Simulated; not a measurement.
# Ba2Cu5: one candidate of a structure search, part 2 of 4

The task: take a trial cell of Ba2Cu5 to zero force and stress.

DFT PBE, scalar-relativistic, plane waves, PAW. Earlier steps stand in the parts before.

## (3) A loose first relaxation

Contents of input.yaml:

```yaml
crystal:
  lattice:
    - [0.0, 4.1344269, 4.1344269]
    - [4.1344269, 0.0, 4.1344269]
    - [4.1344269, 4.1344269, 0.0]
  atoms:
    - { symbol: Ba, position: [0.25, 0.25, 0.25] }
    - { symbol: Ba, position: [0.75, 0.75, 0.75] }
    - { symbol: Cu, position: [0.0, 0.0, 0.0] }
    - { symbol: Cu, position: [0.5856642, 0.5856642, 0.5856642] }
    - { symbol: Cu, position: [0.5856642, 0.5856642, 0.24300739] }
    - { symbol: Cu, position: [0.5856642, 0.24300739, 0.5856642] }
    - { symbol: Cu, position: [0.24300739, 0.5856642, 0.5856642] }
basis:
  ecutwfc: 420
kpoints:
  mp_grid: { grid: [4, 4, 4] }
hamiltonian:
  xc: pbe
scf:
  occupations: { method: gaussian, width: 0.1 }
  lower_state_search: "off"
output:
  forces: true
  stress: true
  eigenvalues: true
relax:
  adjacent_minimum: "off"
  f_tol: 0.04
  max_steps: 70
  cell: { stress_tol: 0.4 }
```

Command:

```console
dft run input.yaml --threads 1 --pin off --max-ram 2560MiB --backend cpu --events-out ev --progress --plain --runs-dir out
```

Output:

```text
Warning: RAYON_NUM_THREADS=1 ignored (pool sized by the plan → 1); use --threads N
Engine: dft, x86_64-unknown-linux-gnu
Pseudopotentials: kind: paw
Pseudopotential: Ba, paw, valence charge 10, recommended cutoff 420 eV (normal), Ba.paw
Pseudopotential: Cu, paw, valence charge 19, recommended cutoff 420 eV (normal), Cu.paw
Functional definition: PBE
  parameter kappa = 0.804
  parameter beta = 0.06672455060314922
  exchange = pbe_x(kappa = kappa, mu = beta*pi^2/3)
  correlation = pbe_c(beta = beta)
Crystal: 7 atoms, lattice volume = 141.344 Å³
Basis set: ecut = 420 eV, 2733 PW (Γ), exchange–correlation on 80×80×80 points (8 copies of the dense FFT grid, shifted against one another)
Bands: 69, of which v1, the nominal top of the filled ones, is band 58 counted from 1 (57 counted from 0)
Symmetry: 24 space group operations
Space group: F-43m (ITA 216), of the structure as read, at distance tolerance 5.2e-5 Å
k-points: 8 of 64 (time reversal used)
Non-local potential: Ba, projectors of the file, l = 0: 3, l = 1: 2, l = 2: 2, l = 3: 2
Non-local potential: Cu, projectors of the file, l = 0: 3, l = 1: 2, l = 2: 3, l = 3: 1
PAW form: soft (Blöchl's): semilocal exchange-correlation on the pseudo side does not see the compensation charge
PAW one-centre angular grid: Ba, 194 points (default); XC on 64 Gauss nodes
PAW one-centre angular grid: Cu, 590 points (default); XC on 64 Gauss nodes
Initial density: superposition of atomic densities (neutral atoms: chi_scale 0, normalization atom), corrected by the library's trained network
Initial wavefunctions: pseudopotential atomic-orbital guess
Functional: x = pbe(κ = 0.804, μ = 0.2195149727645171), c = pbe(β = 0.06672455060314922)
SCF iter   1: F=—  HF=-45015.288574 eV  |F-HF|=—  |Δ(HF+E_count)|=         —  Δρ=1.92e-2  dr2=4.43e-1  ethr=1.77e-3  ⟨swp⟩=8.6  Hψ=2595  notcnv=0  defer=3
preconditioner: auto → Resta (q_TF=auto, 2.636 Å⁻¹)  ε∞=11.2  [insulator: Δε(μ)=0.350 eV  Ē_g=8.237 eV  σ=0.100 eV  W_gap=0.53  n_scr=58 (ndim 8)  ℏωp=26.3 eV  f_vac=0.000  D(μ)=4.06/eV (n_scr^D=26)  ε∞_Penn≈11.2]
SCF iter   2: F=—  HF=-45015.212202 eV  |F-HF|=—  |Δ(HF+E_count)|=   7.64e-2  Δρ=5.05e-3  dr2=6.99e-2  ethr=3.85e-4  ⟨swp⟩=2.0  Hψ=968  notcnv=0  defer=28
SCF iter   3: F=—  HF=-45015.191582 eV  |F-HF|=—  |Δ(HF+E_count)|=   2.06e-2  Δρ=4.25e-3  dr2=3.28e-2  ethr=6.08e-5  ⟨swp⟩=2.0  Hψ=973  notcnv=0  defer=28
SCF iter   4: F=—  HF=-45015.183861 eV  |F-HF|=—  |Δ(HF+E_count)|=   7.72e-3  Δρ=9.68e-4  dr2=2.19e-3  ethr=2.85e-5  ⟨swp⟩=2.0  Hψ=862  notcnv=0  defer=28
SCF iter   5: F=—  HF=-45015.183620 eV  |F-HF|=—  |Δ(HF+E_count)|=   2.41e-4  Δρ=5.56e-4  dr2=3.18e-4  ethr=1.90e-6  ⟨swp⟩=2.0  Hψ=908  notcnv=0  defer=28
SCF iter   6: F=—  HF=-45015.183599 eV  |F-HF|=—  |Δ(HF+E_count)|=   2.09e-5  Δρ=2.40e-4  dr2=5.83e-5  ethr=2.77e-7  ⟨swp⟩=2.0  Hψ=958  notcnv=0  defer=28
SCF iter   7: F=—  HF=-45015.183581 eV  |F-HF|=—  |Δ(HF+E_count)|=   1.80e-5  Δρ=5.40e-5  dr2=6.13e-6  ethr=5.07e-8  ⟨swp⟩=2.5  Hψ=1002  notcnv=0  defer=28
SCF iter   8: F=—  HF=-45015.183582 eV  |F-HF|=—  |Δ(HF+E_count)|=   9.72e-7  Δρ=1.78e-5  dr2=4.24e-7  ethr=5.33e-9  ⟨swp⟩=2.0  Hψ=942  notcnv=0  defer=28
SCF iter   9: F=-45015.183582 eV  HF=-45015.183582 eV  |F-HF|=1.68e-8  |Δ(HF+E_count)|=   3.62e-8  Δρ=5.56e-6  dr2=4.91e-8  ethr=8.70e-11  ⟨swp⟩=13.6  Hψ=3037  notcnv=0
SCF 1 converged in 9 iterations: F = -45015.183582 eV  dr2 = 4.91e-8
relax step   1: F+E_penalty+E_count = -45015.18358161 eV  Δ(F+E_penalty+E_count) = +0.000e0 eV  max|allowed force component| = 4.656e0 eV/Å  Δτ_max = 0.0000 Å  P = +31.153 GPa  Ω = 141.344 Å³  (9 SCF iters, dr2 threshold 1.00e-7 eV, accepted)
Crystal: 7 atoms, lattice volume = 163.034 Å³
Basis set: ecut = 420 eV, 3143 PW (Γ), exchange–correlation on 80×80×80 points (8 copies of the dense FFT grid, shifted against one another)
Initial density: handed on by an earlier stage of this run
Initial wavefunctions: those handed on with the density
iter 1 solved again at ethr=2.07e-3 eV; its pass at ethr=3.10e-3 eV (dr2=2.39e0 eV) is discarded
SCF iter   1: F=—  HF=-45019.228163 eV  |F-HF|=—  |Δ(HF+E_count)|=         —  Δρ=3.83e-2  dr2=2.38e0  ethr=2.07e-3  ⟨swp⟩=1.6  Hψ=3720  notcnv=0
preconditioner: auto → Resta (q_TF=auto, 2.574 Å⁻¹)  ε∞=10.2  [insulator: Δε(μ)=0.117 eV  Ē_g=8.091 eV  σ=0.100 eV  W_gap=0.53  n_scr=58 (ndim 8)  ℏωp=24.5 eV  f_vac=0.000  D(μ)=2.68/eV (n_scr^D=14)  ε∞_Penn≈10.2]
SCF iter   2: F=—  HF=-45019.030140 eV  |F-HF|=—  |Δ(HF+E_count)|=   1.98e-1  Δρ=3.25e-2  dr2=7.38e-1  ethr=2.07e-3  ⟨swp⟩=3.4  Hψ=1173  notcnv=0
SCF iter   3: F=—  HF=-45018.800605 eV  |F-HF|=—  |Δ(HF+E_count)|=   2.30e-1  Δρ=7.43e-3  dr2=1.44e-1  ethr=6.42e-4  ⟨swp⟩=2.9  Hψ=1211  notcnv=0  defer=28
SCF iter   4: F=—  HF=-45018.770127 eV  |F-HF|=—  |Δ(HF+E_count)|=   3.05e-2  Δρ=3.49e-3  dr2=9.79e-3  ethr=1.25e-4  ⟨swp⟩=2.0  Hψ=1044  notcnv=0  defer=28
SCF iter   5: F=—  HF=-45018.775046 eV  |F-HF|=—  |Δ(HF+E_count)|=   4.92e-3  Δρ=2.65e-3  dr2=9.09e-3  ethr=8.52e-6  ⟨swp⟩=2.6  Hψ=995  notcnv=0  defer=28
SCF iter   6: F=—  HF=-45018.773763 eV  |F-HF|=—  |Δ(HF+E_count)|=   1.28e-3  Δρ=1.67e-3  dr2=3.25e-3  ethr=7.90e-6  ⟨swp⟩=2.0  Hψ=953  notcnv=0  defer=28
SCF iter   7: F=—  HF=-45018.773275 eV  |F-HF|=—  |Δ(HF+E_count)|=   4.88e-4  Δρ=3.54e-4  dr2=1.97e-4  ethr=2.83e-6  ⟨swp⟩=2.0  Hψ=980  notcnv=0  defer=28
SCF iter   8: F=—  HF=-45018.773262 eV  |F-HF|=—  |Δ(HF+E_count)|=   1.21e-5  Δρ=1.11e-4  dr2=1.30e-5  ethr=1.71e-7  ⟨swp⟩=2.0  Hψ=977  notcnv=0  defer=28
SCF iter   9: F=—  HF=-45018.773262 eV  |F-HF|=—  |Δ(HF+E_count)|=   5.67e-7  Δρ=6.59e-5  dr2=4.61e-6  ethr=1.13e-8  ⟨swp⟩=2.0  Hψ=746  notcnv=0  defer=28
SCF iter  10: F=-45018.773261 eV  HF=-45018.773261 eV  |F-HF|=3.71e-8  |Δ(HF+E_count)|=   7.57e-7  Δρ=5.25e-6  dr2=4.02e-8  ethr=6.09e-10  ⟨swp⟩=12.0  Hψ=3592  notcnv=0
SCF 2 converged in 10 iterations: F = -45018.773261 eV  dr2 = 4.02e-8
relax step   2: F+E_penalty+E_count = -45018.77326107 eV  Δ(F+E_penalty+E_count) = -3.590e0 eV  max|allowed force component| = 1.010e0 eV/Å  Δτ_max = 0.0470 Å  P = +11.764 GPa  Ω = 163.034 Å³  energy of the carried Pulay correction = -6.264e-3 eV  (10 SCF iters, dr2 threshold 7.00e-7 eV, accepted)
Crystal: 7 atoms, lattice volume = 186.695 Å³
Basis set: ecut = 420 eV, 3695 PW (Γ), exchange–correlation on 80×80×80 points (8 copies of the dense FFT grid, shifted against one another)
iter 1 solved again at ethr=2.12e-3 eV; its pass at ethr=3.10e-3 eV (dr2=2.44e0 eV) is discarded
SCF iter   1: F=—  HF=-45020.253813 eV  |F-HF|=—  |Δ(HF+E_count)|=         —  Δρ=3.69e-2  dr2=2.44e0  ethr=2.12e-3  ⟨swp⟩=1.6  Hψ=3910  notcnv=0
preconditioner: auto → Kerker (q_TF=auto, 2.517 Å⁻¹)  [metal: Δε(μ)=0.068 eV  Ē_g=7.617 eV  σ=0.100 eV  W_gap=0.36  n_scr=58 (ndim 8)  ℏωp=22.9 eV  f_vac=0.001  D(μ)=3.63/eV (n_scr^D=14)]
SCF iter   2: F=—  HF=-45020.034285 eV  |F-HF|=—  |Δ(HF+E_count)|=   2.20e-1  Δρ=2.59e-2  dr2=4.88e-1  ethr=2.12e-3  ⟨swp⟩=3.5  Hψ=1118  notcnv=0
SCF iter   3: F=—  HF=-45019.836787 eV  |F-HF|=—  |Δ(HF+E_count)|=   1.97e-1  Δρ=6.97e-3  dr2=1.85e-1  ethr=4.24e-4  ⟨swp⟩=2.8  Hψ=1214  notcnv=0  defer=29
SCF iter   4: F=—  HF=-45019.793377 eV  |F-HF|=—  |Δ(HF+E_count)|=   4.34e-2  Δρ=2.80e-3  dr2=1.58e-2  ethr=1.61e-4  ⟨swp⟩=2.0  Hψ=1005  notcnv=0  defer=29
SCF iter   5: F=—  HF=-45019.795371 eV  |F-HF|=—  |Δ(HF+E_count)|=   1.99e-3  Δρ=2.20e-3  dr2=1.06e-2  ethr=1.37e-5  ⟨swp⟩=2.4  Hψ=979  notcnv=0  defer=29
SCF iter   6: F=—  HF=-45019.793635 eV  |F-HF|=—  |Δ(HF+E_count)|=   1.74e-3  Δρ=1.14e-3  dr2=2.61e-3  ethr=9.22e-6  ⟨swp⟩=2.0  Hψ=929  notcnv=0  defer=29
SCF iter   7: F=—  HF=-45019.793288 eV  |F-HF|=—  |Δ(HF+E_count)|=   3.47e-4  Δρ=5.99e-4  dr2=5.96e-4  ethr=2.27e-6  ⟨swp⟩=2.1  Hψ=1045  notcnv=0  defer=28
SCF iter   8: F=—  HF=-45019.793150 eV  |F-HF|=—  |Δ(HF+E_count)|=   1.38e-4  Δρ=1.78e-4  dr2=6.73e-5  ethr=5.18e-7  ⟨swp⟩=2.0  Hψ=938  notcnv=0  defer=28
SCF iter   9: F=—  HF=-45019.793137 eV  |F-HF|=—  |Δ(HF+E_count)|=   1.29e-5  Δρ=4.49e-5  dr2=3.25e-6  ethr=5.85e-8  ⟨swp⟩=2.0  Hψ=912  notcnv=0  defer=28
SCF iter  10: F=-45019.793136 eV  HF=-45019.793136 eV  |F-HF|=7.77e-8  |Δ(HF+E_count)|=   5.58e-7  Δρ=1.03e-5  dr2=2.43e-7  ethr=6.09e-10  ⟨swp⟩=14.1  Hψ=3726  notcnv=0
SCF 3 converged in 10 iterations: F = -45019.793136 eV  dr2 = 2.43e-7
relax step   3: F+E_penalty+E_count = -45019.79313636 eV  Δ(F+E_penalty+E_count) = -1.020e0 eV  max|allowed force component| = 3.736e-1 eV/Å  Δτ_max = 0.0129 Å  P = +3.604 GPa  Ω = 186.695 Å³  energy of the carried Pulay correction = -1.216e-2 eV  (10 SCF iters, dr2 threshold 7.00e-7 eV, accepted)
[... 14 lines left out ...]
relax step   4: F+E_penalty+E_count = -45019.92579746 eV  Δ(F+E_penalty+E_count) = -1.327e-1 eV  max|allowed force component| = 9.501e-2 eV/Å  Δτ_max = 0.0033 Å  P = +0.123 GPa  Ω = 198.950 Å³  energy of the carried Pulay correction = -1.490e-2 eV  (9 SCF iters, dr2 threshold 7.00e-7 eV, accepted)
[... 10 lines left out ...]
relax step   5: F+E_penalty+E_count = -45019.92759605 eV  Δ(F+E_penalty+E_count) = -1.799e-3 eV  max|allowed force component| = 3.549e-2 eV/Å  Δτ_max = 0.0036 Å  P = +0.023 GPa  Ω = 198.934 Å³  energy of the carried Pulay correction = -1.490e-2 eV  (6 SCF iters, dr2 threshold 5.64e-7 eV, accepted)
[... 15 lines left out ...]
relax step   6: F+E_penalty+E_count = -45020.11743979 eV  Δ(F+E_penalty+E_count) = -1.898e-1 eV  max|allowed force component| = 3.134e-2 eV/Å  Δτ_max = 0.0000 Å  P = +2.111 GPa  Ω = 198.934 Å³  stress off target by 2.11e0 GPa  SCF on the basis re-selected at this cell (its energy is not comparable with the rows above)  (10 SCF iters)
[... 15 lines left out ...]
relax step   7: F+E_penalty+E_count = -45020.22294135 eV  Δ(F+E_penalty+E_count) = -1.055e-1 eV  max|allowed force component| = 9.031e-3 eV/Å  Δτ_max = 0.0169 Å  P = +0.633 GPa  Ω = 212.424 Å³  energy of the carried Pulay correction = -4.018e-3 eV  (9 SCF iters, dr2 threshold 7.00e-7 eV, accepted)
[... 14 lines left out ...]
relax step   8: F+E_penalty+E_count = -45020.23034374 eV  Δ(F+E_penalty+E_count) = -7.402e-3 eV  max|allowed force component| = 2.069e-2 eV/Å  Δτ_max = 0.0133 Å  P = -0.173 GPa  Ω = 222.246 Å³  energy of the carried Pulay correction = -8.600e-3 eV  (9 SCF iters, dr2 threshold 7.00e-7 eV, accepted)
Basis set: ecut = 420 eV, 4285 PW (Γ), exchange–correlation on 96×96×96 points (8 copies of the dense FFT grid, shifted against one another)
iter 1 solved again at ethr=5.51e-7 eV; its pass at ethr=3.10e-3 eV (dr2=6.34e-4 eV) is discarded
SCF iter   1: F=—  HF=-45020.169748 eV  |F-HF|=—  |Δ(HF+E_count)|=         —  Δρ=1.21e-3  dr2=3.33e-4  ethr=5.51e-7  ⟨swp⟩=3.4  Hψ=4125  notcnv=0
preconditioner: auto → LDOS  [metal: Δε(μ)=0.127 eV  Ē_g=6.607 eV  σ=0.100 eV  W_gap=0.48  n_scr=58 (ndim 8)  ℏωp=21.0 eV  f_vac=0.025  D(μ)=2.50/eV (n_scr^D=14)  β→1.0]
SCF iter   2: F=—  HF=-45020.234713 eV  |F-HF|=—  |Δ(HF+E_count)|=   6.50e-2  Δρ=1.10e-3  dr2=2.27e-3  ethr=2.90e-7  ⟨swp⟩=2.4  Hψ=990  notcnv=0  recentre
SCF iter   3: F=—  HF=-45020.213795 eV  |F-HF|=—  |Δ(HF+E_count)|=   2.09e-2  Δρ=7.14e-4  dr2=5.85e-5  ethr=2.90e-7  ⟨swp⟩=2.0  Hψ=1007  notcnv=0
SCF iter   4: F=—  HF=-45020.232187 eV  |F-HF|=—  |Δ(HF+E_count)|=   1.84e-2  Δρ=2.57e-4  dr2=2.48e-5  ethr=5.08e-8  ⟨swp⟩=2.0  Hψ=1000  notcnv=0
SCF iter   5: F=—  HF=-45020.234162 eV  |F-HF|=—  |Δ(HF+E_count)|=   1.98e-3  Δρ=1.05e-4  dr2=9.80e-6  ethr=2.16e-8  ⟨swp⟩=2.0  Hψ=899  notcnv=0
SCF iter   6: F=—  HF=-45020.234184 eV  |F-HF|=—  |Δ(HF+E_count)|=   2.16e-5  Δρ=3.63e-5  dr2=1.02e-6  ethr=8.52e-9  ⟨swp⟩=2.0  Hψ=938  notcnv=0
SCF iter   7: F=—  HF=-45020.234209 eV  |F-HF|=—  |Δ(HF+E_count)|=   2.45e-5  Δρ=1.27e-5  dr2=7.55e-8  ethr=8.90e-10  ⟨swp⟩=2.0  Hψ=999  notcnv=0
SCF iter   8: F=—  HF=-45020.234214 eV  |F-HF|=—  |Δ(HF+E_count)|=   5.04e-6  Δρ=2.47e-6  dr2=1.51e-8  ethr=6.57e-11  ⟨swp⟩=2.0  Hψ=1005  notcnv=0
SCF iter   9: F=-45020.234214 eV  HF=-45020.234214 eV  |F-HF|=5.09e-10  |Δ(HF+E_count)|=   1.09e-7  Δρ=4.96e-7  dr2=8.25e-10  ethr=3.90e-12  ⟨swp⟩=5.9  Hψ=2140  notcnv=0
SCF 9 converged in 9 iterations: F = -45020.234214 eV  dr2 = 8.25e-10
relax step   9: F+E_penalty+E_count = -45020.23421374 eV  Δ(F+E_penalty+E_count) = -3.870e-3 eV  max|allowed force component| = 2.031e-2 eV/Å  Δτ_max = 0.0000 Å  P = -0.212 GPa  Ω = 222.246 Å³  stress off target by 2.12e-1 GPa  SCF on the basis re-selected at this cell (its energy is not comparable with the rows above)  (9 SCF iters)
basis re-selected at this cell: Δ(F+E_penalty+E_count) = -3.870e-3 eV, ΔP = -0.039 GPa vs the last step (what re-selecting the basis moved, of the pressure what is left beyond the Pulay correction that the steps carried, after the strain that the cell walked since its last selection, with what the two solves' SCF thresholds leave and, on support functions, any second-order correction that the steps lacked; it is no measure of the basis error at this ecutwfc). The dense FFT grid was sized anew with the basis: this SCF ran on 48×48×48 points, the steps before it on 45×45×45, so part of this shift can come from that change (see relax.cell in the input reference). This SCF's stress stands 2.12e-1 GPa from its target on what of the cell is left free (relax.cell.stress_tol is 4.00e-1 GPa) and its largest allowed force component is 2.03e-2 eV/Å (relax.f_tol is 4.00e-2 eV/Å): within both
SCF converged after 9 iterations
Free energy (F): -45020.234214 eV
Harris-Foulkes:  -45020.234214 eV  (|F-HF|=5.09e-10)
Internal energy: -45020.221696 eV  (E = F + TS)
E sigma→0 (E₀):  -45020.227955 eV
Entropy (-TS):   -0.012518 eV (-1.788 meV/atom)
Fermi energy:    6.472744 eV
--- Per-component energies (eV) ---
  E_band       = -2847.987176
  E_kinetic    = 1835.573956
  E_local      = -33772.212775  (includes V_loc(G=0)·N_el)
  E_nonlocal   = 2090.403958
  E_hartree    = 15105.836367
  E_xc         = -772.447550
  E_vxc        = -833.291250  (∫ρ·V_xc dr)
  E_paw        = -18792.534690  (= ΣΔE_a)
  E_vpaw       = -2380.140796  (= ΣTr[D̂ρ^β])
  E_aug_tail   = 0.001463  (compensation charges beyond the density's cutoff)
  E_ewald      = -10714.842426
  E_smearing   = -0.012518  (= −TS)
  E_closure    = 0.000000  (closes the sum)
  Σ components = -45020.234214   (vs F -45020.234214, Δ=0.00e0)
--- Forces (eV/Å), atoms counted from 1 ---
  atom   1  Ba     0.00000000    -0.00000000    -0.00000000
  atom   2  Ba    -0.00000000     0.00000000     0.00000000
  atom   3  Cu    -0.00000000     0.00000000     0.00000000
  atom   4  Cu     0.02030853     0.02030853     0.02030853
  atom   5  Cu    -0.02030853    -0.02030853     0.02030853
  atom   6  Cu    -0.02030853     0.02030853    -0.02030853
  atom   7  Cu     0.02030853    -0.02030853    -0.02030853
  max |Σ_I F_I| component: 1.73e-17 eV/Å
--- Stress (GPa, compression-positive) ---
       -0.212046      -0.000000      -0.000000
       -0.000000      -0.212046      -0.000000
       -0.000000       0.000000      -0.212046
  P = ⅓ Tr σ = -0.2120 GPa (-2.120 kbar)
--- Band table (eV; the first three rows and the last of 8) ---
  k-point 0: bands = ["-105.6592", "-105.6434", "-105.6434", "-105.6434", "-104.3965", "-63.2917", "-63.1872", "-63.1872", "-63.1872", "-62.9602", "-62.9602", "-62.9514", "-62.9514", "-62.9514", "-62.9188", "-62.9188", "-62.9188", "-61.8098", "-61.8098", "-61.8098", "-22.0247", "-21.1839", "-7.1413", "-7.1413", "-7.1413", "-6.6177", "-6.6177", "-6.6177", "0.9787", "2.8899", "3.1424", "3.1424", "3.1424", "3.5254", "3.5254", "3.9169", "3.9169", "3.9169", "4.3817", "4.3817", "4.3817", "4.5251", "4.5251", "4.6252", "4.6252", "4.6252", "4.8766", "4.8766", "4.8766", "5.3439", "5.3439", "5.3439", "5.3539", "5.3539", "5.6482", "5.6482", "5.6482", "5.6936", "7.4352", "7.4352", "9.1325", "9.1325", "9.1325", "9.1664", "9.9552", "9.9552", "9.9552", "10.7785", "10.7785"]
  k-point 1: bands = ["-105.6592", "-105.6434", "-105.6434", "-105.6434", "-104.3966", "-63.2917", "-63.1872", "-63.1872", "-63.1872", "-62.9602", "-62.9602", "-62.9514", "-62.9514", "-62.9514", "-62.9188", "-62.9188", "-62.9188", "-61.8098", "-61.8098", "-61.8098", "-22.0247", "-21.1839", "-7.1424", "-7.1396", "-7.1396", "-6.6271", "-6.6207", "-6.6207", "1.0975", "2.9889", "3.1191", "3.1191", "3.1213", "3.5567", "3.5567", "3.8804", "3.9301", "3.9301", "4.3377", "4.3444", "4.3444", "4.5319", "4.5319", "4.6153", "4.6153", "4.6242", "4.8209", "4.8209", "4.8740", "4.8769", "5.3019", "5.3019", "5.3373", "5.3505", "5.3505", "5.9313", "5.9313", "6.9400", "7.5033", "7.5033", "7.8323", "8.7423", "8.8539", "8.8539", "9.6067", "9.6067", "9.9805", "10.8836", "10.8836"]
  k-point 2: bands = ["-105.6592", "-105.6434", "-105.6434", "-105.6434", "-104.3966", "-63.2917", "-63.1872", "-63.1872", "-63.1872", "-62.9602", "-62.9602", "-62.9514", "-62.9514", "-62.9514", "-62.9188", "-62.9188", "-62.9188", "-61.8098", "-61.8098", "-61.8098", "-22.0246", "-21.1838", "-7.1436", "-7.1379", "-7.1379", "-6.6363", "-6.6237", "-6.6237", "1.2126", "3.0333", "3.0975", "3.0975", "3.2502", "3.5874", "3.5874", "3.8162", "3.9440", "3.9440", "4.2182", "4.3081", "4.3081", "4.5327", "4.5327", "4.6115", "4.6115", "4.6232", "4.6795", "4.7754", "4.7754", "4.8771", "5.2915", "5.2915", "5.3441", "5.3532", "5.3532", "6.2002", "6.2002", "6.9293", "7.5394", "7.5997", "7.5997", "8.5674", "8.5674", "8.8452", "9.1926", "9.1926", "10.4950", "11.3133", "11.3133"]
  k-point 7: bands = ["-105.6592", "-105.6434", "-105.6434", "-105.6434", "-104.3966", "-63.2917", "-63.1872", "-63.1872", "-63.1872", "-62.9602", "-62.9602", "-62.9514", "-62.9514", "-62.9514", "-62.9188", "-62.9188", "-62.9188", "-61.8098", "-61.8098", "-61.8098", "-22.0246", "-21.1837", "-7.1527", "-7.1497", "-7.1393", "-6.6247", "-6.6245", "-6.6157", "1.2718", "3.0445", "3.0479", "3.0730", "3.3480", "3.6042", "3.6177", "3.9035", "3.9111", "3.9204", "4.2253", "4.2671", "4.3769", "4.5009", "4.5338", "4.5738", "4.5837", "4.5999", "4.7272", "4.7587", "4.8334", "5.1226", "5.2921", "5.3040", "5.3508", "5.3931", "5.3958", "5.4458", "5.6141", "6.6307", "7.8738", "8.0387", "8.0959", "8.7908", "8.9718", "9.0137", "9.0635", "10.3660", "10.3681", "10.5784", "11.1081"]
--- Relaxed structure (7 steps of the walk, 7 accepted, 2 SCFs on fresh bases) ---
  F+E_penalty+E_count = -45020.23421374 eV   max|allowed force component| = 2.031e-2 eV/Å   (the final SCF, on the basis selected at the relaxed cell)
  cell:  # Å, volume = 222.2462 Å³
    - [1.210837643062116e-32, 4.807671795383194, 4.807671795383194]
    - [4.807671795383194, -1.1601278348816393e-32, 4.807671795383194]
    - [4.807671795383194, 4.807671795383194, -4.977297818064035e-33]
  atoms:
    - { symbol: Ba, position: [0.25, 0.25, 0.25] }
    - { symbol: Ba, position: [0.7499999999999999, 0.7499999999999999, 0.7499999999999999] }
    - { symbol: Cu, position: [-1.477688813811147e-17, -1.3428237642665951e-17, -1.3682982736250104e-17] }
    - { symbol: Cu, position: [0.5859512145202486, 0.5859512145202486, 0.5859512145202486] }
    - { symbol: Cu, position: [0.5859512145202486, 0.5859512145202486, 0.2421463564392543] }
    - { symbol: Cu, position: [0.5859512145202486, 0.2421463564392543, 0.5859512145202486] }
    - { symbol: Cu, position: [0.2421463564392543, 0.5859512145202486, 0.5859512145202486] }
```

Wall time 35 s (1 thread of AMD EPYC 9R45 (Zen 5), shared host); peak memory 0.56 GiB.

Step by step:

```csv
step,E - E(step 1) (eV/cell),largest force component (eV/Å),pressure (GPa),volume (Å³)
1,0.0000,4.6560,31.15,141.34
2,-3.5897,1.0105,11.76,163.03
3,-4.6096,0.3736,3.60,186.69
4,-4.7422,0.0950,0.12,198.95
5,-4.7440,0.0355,0.02,198.93
6,-4.9339,0.0313,2.11,198.93
7,-5.0394,0.0090,0.63,212.42
8,-5.0468,0.0207,-0.17,222.25
9,-5.0506,0.0203,-0.21,222.25
```

Step 1 is the start. Steps 6, 9 each repeat the geometry before them on a plane-wave basis chosen anew, so the energy can jump there without any move.

Lengths and angles in the start's conventional setting:

|  | before | after | change |
| --- | --- | --- | --- |
| a (Å) | 8.269 | 9.615 | +16.3 % |
| b (Å) | 8.269 | 9.615 | +16.3 % |
| c (Å) | 8.269 | 9.615 | +16.3 % |
| volume (Å³/atom) | 20.19 | 31.75 | +57.2 % |
| shortest distance (Å) | 2.004 | 2.338 | +16.7 % |
| space group (0.01 Å) | F-43m | F-43m | same |

The run keeps the 24 symmetry operations of the start, so it could not have lowered the symmetry.

(Continued in part 3 of 4.)
